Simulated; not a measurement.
# A two-dimensional sheet of InAs of the honeycomb type: buckling against lattice constant

A grid of calculations on a two-dimensional sheet of InAs of the honeycomb type (2 atoms in the cell), to see where the energy is lowest and how it rises around there.

Computed with an electronic-structure code (DFT PBE+D3(BJ), scalar-relativistic, plane waves, PAW, unless a step's input says otherwise).

29 further runs of the same task are left out: 29 set aside as unsound or not needed.

**1. The structure to begin with**

It takes space group P3m1 (No. 156, trigonal). Conventional cell: a = 4.335 Å, b = 4.335 Å, c = 28.000 Å, α = 90.00°, β = 90.00°, γ = 120.00°. In (site symmetry 3m) has 3 As at 2.59 Å as nearest neighbours. Around As (site symmetry 3m) lie 3 In at 2.59 Å.

As a file:

```xyz
2
Lattice="4.3354 0.0000 0.0000 -2.1677 3.7545 0.0000 0.0000 0.0000 28.0000" Properties=species:S:1:pos:R:3 pbc="T T T"
In    0.0000    2.5030   14.3348
As    2.1677    1.2515   13.6652
```

This sheet was relaxed beforehand with the same method; its gap on the mesh is 0.86 eV.

**2. The grid**

Atoms count from 1 in the order of the input.

The lattice constant and the buckling of a sheet are varied, nothing relaxed.

- lattice constant a of the sheet (both vectors scaled alike): 8 values from 4.119 to 4.509 Å
- buckling: height of In1 above As2: 8 values from 0.000 to 1.004 Å

Nothing else is relaxed. Points are written as (first, second).

Of the runs on the grid, 8 are shown in the steps below; the others differ only in the two coordinates.

**3. Grid point (4.119 Å, 0.000 Å)**

Along c the cell is not periodic, so the sheet has no images above or below.

input.yaml

```yaml
crystal:
  lattice:
    - [4.119, 0.0, 0.0]
    - [-2.0595, 3.5671586382, 0.0]
    - [0.0, 0.0, 28.0]
  atoms:
    - { symbol: In, position: [0.3333333333, 0.6666666667, 0.5] }
    - { symbol: As, position: [0.6666666667, 0.3333333333, 0.5] }
  periodic: [true, true, false]
basis:
  ecutwfc: 420
kpoints:
  mp_grid: { grid: [9, 9, 1] }
hamiltonian:
  xc: pbe
  pseudopotentials: { kind: paw, paw: { folder: soft_1 } }
  dispersion: d3bj
scf:
  occupations: { method: gaussian, width: 0.01 }
output:
  forces: true
  stress: true
  eigenvalues: true
```

Started as:

```bash
> dft run input.yaml --threads 1 --pin off --max-ram 3072MiB --backend cpu --events-out ev --progress --plain --runs-dir out
```

Log:

```text
Warning: RAYON_NUM_THREADS=1 ignored (pool sized by the plan → 1); use --threads N
Engine: dft, x86_64-unknown-linux-gnu
Pseudopotentials: kind: paw
Pseudopotential: In, paw, valence charge 13, recommended cutoff 420 eV (normal), <dir>
Pseudopotential: As, paw, valence charge 15, recommended cutoff 420 eV (normal), <dir>
Functional definition: PBE
  parameter kappa = 0.804
  parameter beta = 0.06672455060314922
  exchange = pbe_x(kappa = kappa, mu = beta*pi^2/3)
  correlation = pbe_c(beta = beta)
Crystal: 2 atoms, lattice volume = 411.408 Å³
Basis set: ecut = 420 eV, 7929 PW (Γ), exchange–correlation on 60×60×384 points (8 copies of the dense FFT grid, shifted against one another)
Bands: 18, of which v1, the nominal top of the filled ones, is band 14 counted from 1 (13 counted from 0)
Symmetry: 12 space group operations
Space group: P-6m2 (ITA 187), of the structure as read, at distance tolerance 7.4e-5 Å
k-points: 12 of 81 (time reversal used)
Non-local potential: In, projectors of the file, l = 0: 2, l = 1: 2, l = 2: 2, l = 3: 1
Non-local potential: As, projectors of the file, l = 0: 2, l = 1: 2, l = 2: 3, l = 3: 1
PAW form: soft (Blöchl's): semilocal exchange-correlation on the pseudo side does not see the compensation charge
PAW one-centre angular grid: In, 590 points (default); XC on 64 Gauss nodes
PAW one-centre angular grid: As, 590 points (default); XC on 64 Gauss nodes
Initial density: superposition of atomic densities (neutral atoms: chi_scale 0, normalization atom)
Initial wavefunctions: pseudopotential atomic-orbital guess
Functional: x = pbe(κ = 0.804, μ = 0.2195149727645171), c = pbe(β = 0.06672455060314922)
SCF iter   1: F=—  HF=-10453.948240 eV  |F-HF|=—  |Δ(HF+E_count)|=         —  Δρ=1.43e-2  dr2=1.67e0  ethr=3.10e-3  ⟨swp⟩=10.8  Hψ=1651  notcnv=0
preconditioner: auto → none  [insulator: Δε(μ)=1.307 eV  Ē_g=14.460 eV  σ=0.010 eV  W_gap=1.00  n_scr=14 (ndim 8)  ℏωp=7.8 eV  f_vac=0.810  D(μ)=0.00/eV (n_scr^D=0)  ε∞_Penn≈1.3]
SCF iter   2: F=—  HF=-10453.457638 eV  |F-HF|=—  |Δ(HF+E_count)|=   4.91e-1  Δρ=6.00e-3  dr2=1.13e-1  ethr=3.10e-3  ⟨swp⟩=4.8  Hψ=671  notcnv=0
SCF iter   3: F=—  HF=-10453.432415 eV  |F-HF|=—  |Δ(HF+E_count)|=   2.52e-2  Δρ=2.51e-3  dr2=1.92e-2  ethr=4.05e-4  ⟨swp⟩=3.1  Hψ=497  notcnv=0
SCF iter   4: F=—  HF=-10453.433576 eV  |F-HF|=—  |Δ(HF+E_count)|=   1.16e-3  Δρ=1.09e-3  dr2=3.37e-3  ethr=6.86e-5  ⟨swp⟩=3.6  Hψ=501  notcnv=0
SCF iter   5: F=—  HF=-10453.433564 eV  |F-HF|=—  |Δ(HF+E_count)|=   1.19e-5  Δρ=1.92e-4  dr2=9.46e-5  ethr=1.20e-5  ⟨swp⟩=5.4  Hψ=548  notcnv=0
SCF iter   6: F=—  HF=-10453.433614 eV  |F-HF|=—  |Δ(HF+E_count)|=   5.00e-5  Δρ=4.53e-5  dr2=6.24e-6  ethr=3.38e-7  ⟨swp⟩=2.2  Hψ=436  notcnv=0
SCF iter   7: F=-10453.433614 eV  HF=-10453.433614 eV  |F-HF|=5.04e-8  |Δ(HF+E_count)|=   4.17e-7  Δρ=4.89e-6  dr2=9.73e-8  ethr=3.57e-10  ⟨swp⟩=10.8  Hψ=1671  notcnv=0
SCF 1 converged in 7 iterations: F = -10453.433614 eV  dr2 = 9.73e-8
SCF converged after 7 iterations
Free energy (F): -10453.433614 eV
Harris-Foulkes:  -10453.433614 eV  (|F-HF|=5.04e-8)
Internal energy: -10453.433614 eV  (E = F + TS)
E sigma→0 (E₀):  -10453.433614 eV
Fermi energy:    -4.531490 eV
--- Per-component energies (eV) ---
  E_band       = -667.312738
  E_kinetic    = 320.465554
  E_local      = -34059.821026  (includes V_loc(G=0)·N_el)
  E_nonlocal   = -66.182407
  E_hartree    = 16846.300422
  E_xc         = -214.633514
  E_vxc        = -164.730268  (∫ρ·V_xc dr)
  E_paw        = -6222.854127  (= ΣΔE_a)
  E_vpaw       = -389.620697  (= ΣTr[D̂ρ^β])
  E_aug_tail   = 0.000171  (compensation charges beyond the density's cutoff)
  E_ewald      = 12943.594174
  E_disp       = -0.302860  (pairwise vdW)
  E_smearing   = -0.000000  (= −TS)
  E_closure    = 0.000000  (closes the sum)
  Σ components = -10453.433614   (vs F -10453.433614, Δ=0.00e0)
--- Forces (eV/Å), atoms counted from 1 ---
  atom   1  In     0.00000000    -0.00000000    -0.00000000
  atom   2  As    -0.00000000     0.00000000     0.00000000
  max |Σ_I F_I| component: 1.39e-16 eV/Å
--- 2D stress c σ (N/m, compression-positive) ---
        7.359525      -0.000000       0.000000
        0.000000       7.359525       0.000000
        0.000000       0.000000       0.000000
  P = ½ c Tr σ = 7.3595 N/m
--- Band table (eV; the first three rows and the last of 12) ---
  k-point 0: bands = ["-39.7149", "-39.7149", "-39.5981", "-39.5981", "-39.5802", "-19.7572", "-19.6157", "-19.6157", "-19.3303", "-19.3303", "-16.2320", "-7.1273", "-5.2991", "-5.2991", "-4.0981", "-0.9204 (-0.9205°)", "-0.3657", "0.1004"]
  k-point 1: bands = ["-39.7152", "-39.7150", "-39.5982", "-39.5982", "-39.5800", "-19.7651", "-19.6002", "-19.5945", "-19.3355", "-19.3311", "-16.1281", "-6.9893", "-6.6361", "-5.5843", "-3.0199", "-0.7703 (-0.7704°)", "-0.2778", "0.0055"]
  k-point 2: bands = ["-39.7160", "-39.7152", "-39.5982", "-39.5982", "-39.5796", "-19.7860", "-19.5604", "-19.5415", "-19.3485", "-19.3330", "-15.8230", "-8.3671", "-6.5921", "-6.1740", "-2.4125", "-0.4905 (-0.4905°)", "-0.4253", "0.5763"]
  k-point 11: bands = ["-39.7175", "-39.7164", "-39.5985", "-39.5981", "-39.5786", "-19.7964", "-19.4744", "-19.4583", "-19.3690", "-19.3477", "-14.6032", "-10.8974", "-8.7187", "-4.9649", "-2.6009", "0.6461", "0.7215", "2.2485"]
  ° read free of the cell's end (the report's vacuum.weakly_bound_levels)
```

It took 9 s on 1 thread of Intel Xeon Platinum 8488C (Sapphire Rapids), shared host; peak memory 0.56 GiB.

From the log: gap on the mesh 0.87 eV; ionisation potential 4.96 eV; electron affinity 4.10 eV.

**4. Point (4.119 Å, 0.861 Å)**

input.yaml: that of step 3 with these lines changed.

```diff
@@ -6,4 +6,4 @@
   atoms:
-    - { symbol: In, position: [0.3333333333, 0.6666666667, 0.5] }
-    - { symbol: As, position: [0.6666666667, 0.3333333333, 0.5] }
+    - { symbol: In, position: [0.3333333333, 0.6666666667, 0.515375] }
+    - { symbol: As, position: [0.6666666667, 0.3333333333, 0.484625] }
   periodic: [true, true, false]
```

Started as:

```bash
> dft run input.yaml --threads 1 --pin off --max-ram 3072MiB --backend cpu --events-out ev --progress --plain --runs-dir out
```

Log, shortened:

```text
Warning: RAYON_NUM_THREADS=1 ignored (pool sized by the plan → 1); use --threads N
[...]
[... 4 set-up lines as earlier in the session ...]
[...]
Crystal: 2 atoms, lattice volume = 411.408 Å³
Basis set: ecut = 420 eV, 7929 PW (Γ), exchange–correlation on 60×60×384 points (8 copies of the dense FFT grid, shifted against one another)
Bands: 18, of which v1, the nominal top of the filled ones, is band 14 counted from 1 (13 counted from 0)
Symmetry: 6 space group operations
Space group: P3m1 (ITA 156), of the structure as read, at distance tolerance 7.4e-5 Å
k-points: 12 of 81 (time reversal used)
[...]
SCF iter   1: F=—  HF=-10454.389028 eV  |F-HF|=—  |Δ(HF+E_count)|=         —  Δρ=1.31e-2  dr2=2.24e0  ethr=3.10e-3  ⟨swp⟩=11.4  Hψ=1621  notcnv=0
[...]
SCF iter   9: F=-10453.859285 eV  HF=-10453.859285 eV  |F-HF|=3.17e-8  |Δ(HF+E_count)|=   1.80e-8  Δρ=2.07e-6  dr2=3.57e-8  ethr=3.57e-10  ⟨swp⟩=7.8  Hψ=1585  notcnv=0
[...]
SCF converged after 9 iterations
Free energy (F): -10453.859285 eV
[...]
E sigma→0 (E₀):  -10453.859285 eV
Fermi energy:    -3.795627 eV
[...]
--- Forces (eV/Å), atoms counted from 1 ---
  atom   1  In     0.00000000    -0.00000000    -0.07653436
  atom   2  As     0.00000000     0.00000000     0.07646111
[...]
--- 2D stress c σ (N/m, compression-positive) ---
        2.909310      -0.000000       0.000000
       -0.000000       2.909310       0.000000
        0.000000       0.000000       0.000000
  P = ½ c Tr σ = 2.9093 N/m
--- Band table (eV; the first three rows and the last of 12) ---
  k-point 0: bands = ["-39.1338", "-39.1289", "-39.1289", "-39.1115", "-39.1115", "-18.7801", "-18.6887", "-18.6887", "-18.5670", "-18.5670", "-15.4899", "-7.5777", "-4.3225", "-4.3225", "-3.1306", "-1.9041 (-1.9041°)", "-0.4910", "0.2032"]
[...]
  ° read free of the cell's end (the report's vacuum.weakly_bound_levels)
```

Run time: 8.7 s. Hardware: 1 thread of Intel Xeon Platinum 8488C (Sapphire Rapids), shared host; peak memory 0.55 GiB.

Read from this run: gap on the mesh 1.05 eV; ionisation potential 3.67 eV (top face), 4.98 eV (bottom face); electron affinity 2.61 eV (top face), 3.92 eV (bottom face).

**5. The run at (4.342 Å, 0.574 Å)**

input.yaml

```yaml
crystal:
  lattice:
    - [4.342, 0.0, 0.0]
    - [-2.171, 3.7602823032, 0.0]
    - [0.0, 0.0, 28.0]
  atoms:
    - { symbol: In, position: [0.3333333333, 0.6666666667, 0.51025] }
    - { symbol: As, position: [0.6666666667, 0.3333333333, 0.48975] }
  periodic: [true, true, false]
basis:
  ecutwfc: 420
kpoints:
  mp_grid: { grid: [9, 9, 1] }
hamiltonian:
  xc: pbe
  pseudopotentials: { kind: paw, paw: { folder: soft_1 } }
  dispersion: d3bj
scf:
  occupations: { method: gaussian, width: 0.01 }
output:
  forces: true
  stress: true
  eigenvalues: true
```

Started as:

```bash
> dft run input.yaml --threads 1 --pin off --max-ram 3072MiB --backend cpu --events-out ev --progress --plain --runs-dir out
```

Log, shortened:

```text
Warning: RAYON_NUM_THREADS=1 ignored (pool sized by the plan → 1); use --threads N
[...]
[... 4 set-up lines as earlier in the session ...]
[...]
Crystal: 2 atoms, lattice volume = 457.160 Å³
Basis set: ecut = 420 eV, 9015 PW (Γ), exchange–correlation on 60×60×384 points (8 copies of the dense FFT grid, shifted against one another)
Bands: 18, of which v1, the nominal top of the filled ones, is band 14 counted from 1 (13 counted from 0)
[... 1 set-up line as earlier in the session ...]
Space group: P3m1 (ITA 156), of the structure as read, at distance tolerance 7.7e-5 Å
k-points: 12 of 81 (time reversal used)
[...]
SCF iter   1: F=—  HF=-10454.436676 eV  |F-HF|=—  |Δ(HF+E_count)|=         —  Δρ=1.21e-2  dr2=1.74e0  ethr=3.10e-3  ⟨swp⟩=10.3  Hψ=1546  notcnv=0
[...]
SCF iter   9: F=-10453.995537 eV  HF=-10453.995537 eV  |F-HF|=1.70e-8  |Δ(HF+E_count)|=   7.37e-7  Δρ=1.94e-6  dr2=2.79e-8  ethr=3.57e-10  ⟨swp⟩=11.1  Hψ=1376  notcnv=0
[...]
SCF converged after 9 iterations
Free energy (F): -10453.995537 eV
[...]
E sigma→0 (E₀):  -10453.995537 eV
Fermi energy:    -4.711582 eV
[...]
--- Forces (eV/Å), atoms counted from 1 ---
  atom   1  In     0.00000000    -0.00000000     0.19601913
  atom   2  As    -0.00000000     0.00000000    -0.19607346
[...]
--- 2D stress c σ (N/m, compression-positive) ---
        0.220578       0.000000       0.000000
        0.000000       0.220578       0.000000
        0.000000       0.000000       0.000000
  P = ½ c Tr σ = 0.2206 N/m
--- Band table (eV; the first three rows and the last of 12) ---
  k-point 0: bands = ["-39.5307", "-39.5307", "-39.4798", "-39.4798", "-39.4695", "-19.1992", "-19.0855", "-19.0855", "-19.0017", "-19.0017", "-15.5092", "-7.1778", "-5.1570", "-5.1570", "-4.3887", "-1.6552 (-1.6552°)", "-0.2422", "-0.1091"]
[...]
  ° read free of the cell's end (the report's vacuum.weakly_bound_levels)
```

It took 9.2 s on 1 thread of Intel Xeon Platinum 8488C (Sapphire Rapids), shared host; peak memory 0.59 GiB.

From the log: gap on the mesh 0.65 eV (a mesh can miss band crossings, so it may be none).

**6. Grid point (4.119 Å, 0.430 Å)**

input.yaml

```yaml
crystal:
  lattice:
    - [4.119, 0.0, 0.0]
    - [-2.0595, 3.5671586382, 0.0]
    - [0.0, 0.0, 28.0]
  atoms:
    - { symbol: In, position: [0.3333333333, 0.6666666667, 0.5076785714] }
    - { symbol: As, position: [0.6666666667, 0.3333333333, 0.4923214286] }
  periodic: [true, true, false]
basis:
  ecutwfc: 420
kpoints:
  mp_grid: { grid: [9, 9, 1] }
hamiltonian:
  xc: pbe
  pseudopotentials: { kind: paw, paw: { folder: soft_1 } }
  dispersion: d3bj
scf:
  occupations: { method: gaussian, width: 0.01 }
output:
  forces: true
  stress: true
  eigenvalues: true
```

Started as:

```bash
> dft run input.yaml --threads 1 --pin off --max-ram 3072MiB --backend cpu --events-out ev --progress --plain --runs-dir out
```

Log, shortened:

```text
Warning: RAYON_NUM_THREADS=1 ignored (pool sized by the plan → 1); use --threads N
[...]
[... 4 set-up lines as earlier in the session ...]
[...]
Crystal: 2 atoms, lattice volume = 411.408 Å³
Basis set: ecut = 420 eV, 7929 PW (Γ), exchange–correlation on 60×60×384 points (8 copies of the dense FFT grid, shifted against one another)
Bands: 18, of which v1, the nominal top of the filled ones, is band 14 counted from 1 (13 counted from 0)
[... 2 set-up lines as earlier in the session ...]
k-points: 12 of 81 (time reversal used)
[...]
SCF iter   1: F=—  HF=-10454.153054 eV  |F-HF|=—  |Δ(HF+E_count)|=         —  Δρ=1.39e-2  dr2=1.79e0  ethr=3.10e-3  ⟨swp⟩=11.3  Hψ=1672  notcnv=0
[...]
SCF iter   9: F=-10453.646585 eV  HF=-10453.646585 eV  |F-HF|=5.82e-11  |Δ(HF+E_count)|=   1.17e-8  Δρ=1.04e-6  dr2=4.54e-9  ethr=3.57e-10  ⟨swp⟩=7.8  Hψ=1538  notcnv=0
[...]
SCF converged after 9 iterations
Free energy (F): -10453.646585 eV
[...]
E sigma→0 (E₀):  -10453.646585 eV
Fermi energy:    -4.387746 eV
[...]
--- Forces (eV/Å), atoms counted from 1 ---
  atom   1  In     0.00000000    -0.00000000     0.78589347
  atom   2  As    -0.00000000     0.00000000    -0.78588982
[...]
--- 2D stress c σ (N/m, compression-positive) ---
        5.978568       0.000000       0.000000
       -0.000000       5.978568       0.000000
        0.000000       0.000000       0.000000
  P = ½ c Tr σ = 5.9786 N/m
--- Band table (eV; the first three rows and the last of 12) ---
  k-point 0: bands = ["-39.5325", "-39.5325", "-39.4591", "-39.4591", "-39.4482", "-19.4452", "-19.3094", "-19.3094", "-19.1019", "-19.1019", "-16.0582", "-7.2485", "-5.0289", "-5.0289", "-3.7602", "-1.3699 (-1.3699°)", "-0.1989", "0.0902"]
[...]
  ° read free of the cell's end (the report's vacuum.weakly_bound_levels)
```

It took 8.9 s on 1 thread of Intel Xeon Platinum 8488C (Sapphire Rapids), shared host; peak memory 0.55 GiB.

Read from this run: gap on the mesh 1.26 eV; ionisation potential 4.66 eV (top face), 5.38 eV (bottom face); electron affinity 3.40 eV (top face), 4.12 eV (bottom face).

**7. The run at (4.230 Å, 0.143 Å)**

input.yaml

```yaml
crystal:
  lattice:
    - [4.23, 0.0, 0.0]
    - [-2.115, 3.663287458, 0.0]
    - [0.0, 0.0, 28.0]
  atoms:
    - { symbol: In, position: [0.3333333333, 0.6666666667, 0.5025535714] }
    - { symbol: As, position: [0.6666666667, 0.3333333333, 0.4974464286] }
  periodic: [true, true, false]
basis:
  ecutwfc: 420
kpoints:
  mp_grid: { grid: [9, 9, 1] }
hamiltonian:
  xc: pbe
  pseudopotentials: { kind: paw, paw: { folder: soft_1 } }
  dispersion: d3bj
scf:
  occupations: { method: gaussian, width: 0.01 }
output:
  forces: true
  stress: true
  eigenvalues: true
  write_density: true
  write_potential: true
  elf: true
  volumetric_format: npy
```

Started as:

```bash
> dft run input.yaml --threads 1 --pin off --max-ram 3072MiB --backend cpu --events-out ev --progress --plain --runs-dir out
```

Log, shortened:

```text
[...]
SCF converged after 9 iterations
Free energy (F): -10453.729386 eV
[...]
E sigma→0 (E₀):  -10453.729386 eV
Fermi energy:    -4.816603 eV
[...]
--- Forces (eV/Å), atoms counted from 1 ---
  atom   1  In    -0.00000000    -0.00000000     0.29533428
  atom   2  As    -0.00000000     0.00000000    -0.29524026
[...]
--- 2D stress c σ (N/m, compression-positive) ---
        3.678920       0.000000       0.000000
        0.000000       3.678920       0.000000
        0.000000       0.000000       0.000000
  P = ½ c Tr σ = 3.6789 N/m
--- Band table (eV; the first three rows and the last of 12) ---
  k-point 0: bands = ["-39.7425", "-39.7425", "-39.6296", "-39.6296", "-39.6079", "-19.6656", "-19.5431", "-19.5431", "-19.3444", "-19.3444", "-16.0298", "-6.9593", "-5.4588", "-5.4588", "-4.6480", "-1.0033 (-1.0034°)", "-0.3382", "-0.1616"]
[...]
  ° read free of the cell's end (the report's vacuum.weakly_bound_levels)
```

It took 13 s on 1 thread of Intel Xeon Platinum 8488C (Sapphire Rapids), shared host; peak memory 0.57 GiB.

Read from this run: gap on the mesh 0.34 eV (a mesh can miss band crossings, so it may be none).

Plane-averaged electrostatic potential energy of an electron across the slab, counted from the valence-band top:

z (Å), V (eV) and a bar:
```
     8.17       5.10 ##############################
     8.46       5.10 ##############################
     8.75       5.10 ##############################
     9.04       5.10 ##############################
     9.33       5.10 ##############################
     9.62       5.10 ##############################
     9.92       5.10 ##############################
    10.21       5.10 ##############################
    10.50       5.09 ##############################
    10.79       5.09 ##############################
    11.08       5.07 ##############################
    11.38       5.04 ##############################
    11.67       4.97 ##############################
    11.96       4.82 #############################
    12.25       4.49 #############################
    12.54       3.79 ###########################
    12.83       2.31 ########################
    13.12      -1.17 ################
    13.42      -5.46 #######
    13.71      -7.57 ##
    14.00      -8.36 
    14.29      -8.58 
    14.58      -6.39 #####
    14.88      -1.47 ################
    15.17       2.06 #######################
    15.46       3.54 ###########################
    15.75       4.24 ############################
    16.04       4.57 #############################
    16.33       4.73 #############################
    16.62       4.80 #############################
    16.92       4.84 #############################
    17.21       4.86 #############################
    17.50       4.86 #############################
    17.79       4.87 #############################
    18.08       4.87 #############################
    18.38       4.87 #############################
    18.67       4.87 #############################
    18.96       4.87 #############################
    19.25       4.87 #############################
    19.54       4.87 #############################
    19.83       4.87 #############################
```

Density in a lattice plane of the grid's cell (edges 4.23 and 28.00 Å, at 0.333 of the third edge), which holds As.

Ten even steps from '0' (0.00 e/Å³) to '9' (38.54 e/Å³):
```
000000
000000
000000
000000
000000
000000
000000
000000
000000
000090
000000
000000
000000
000000
000000
000000
000000
000000
000000
000000
```
Columns run along the first of these edges and rows up along the second, over one cell in 6 and 20 even steps from the bottom left corner. Atoms in the plane (fractional): As at (0.67, 0.50).

ELF in the same plane.

Ten even steps from '0' (0.00) to '9' (0.83):
```
000000
000000
000000
000000
000000
000000
000000
000121
323897
525606
313999
000131
000000
000000
000000
000000
000000
000000
000000
000000
```
Columns run along the first of these edges and rows up along the second, over one cell in 6 and 20 even steps from the bottom left corner. Atoms in the plane (fractional): As at (0.67, 0.50).

Both are smooth fields of the valence electrons: close to the nuclei they are not physical.

Maxima of ELF outside the ion cores: 0.83 beside As, off the lines to its neighbours, 1.3 Å from As.

[end of part 1 of 2]
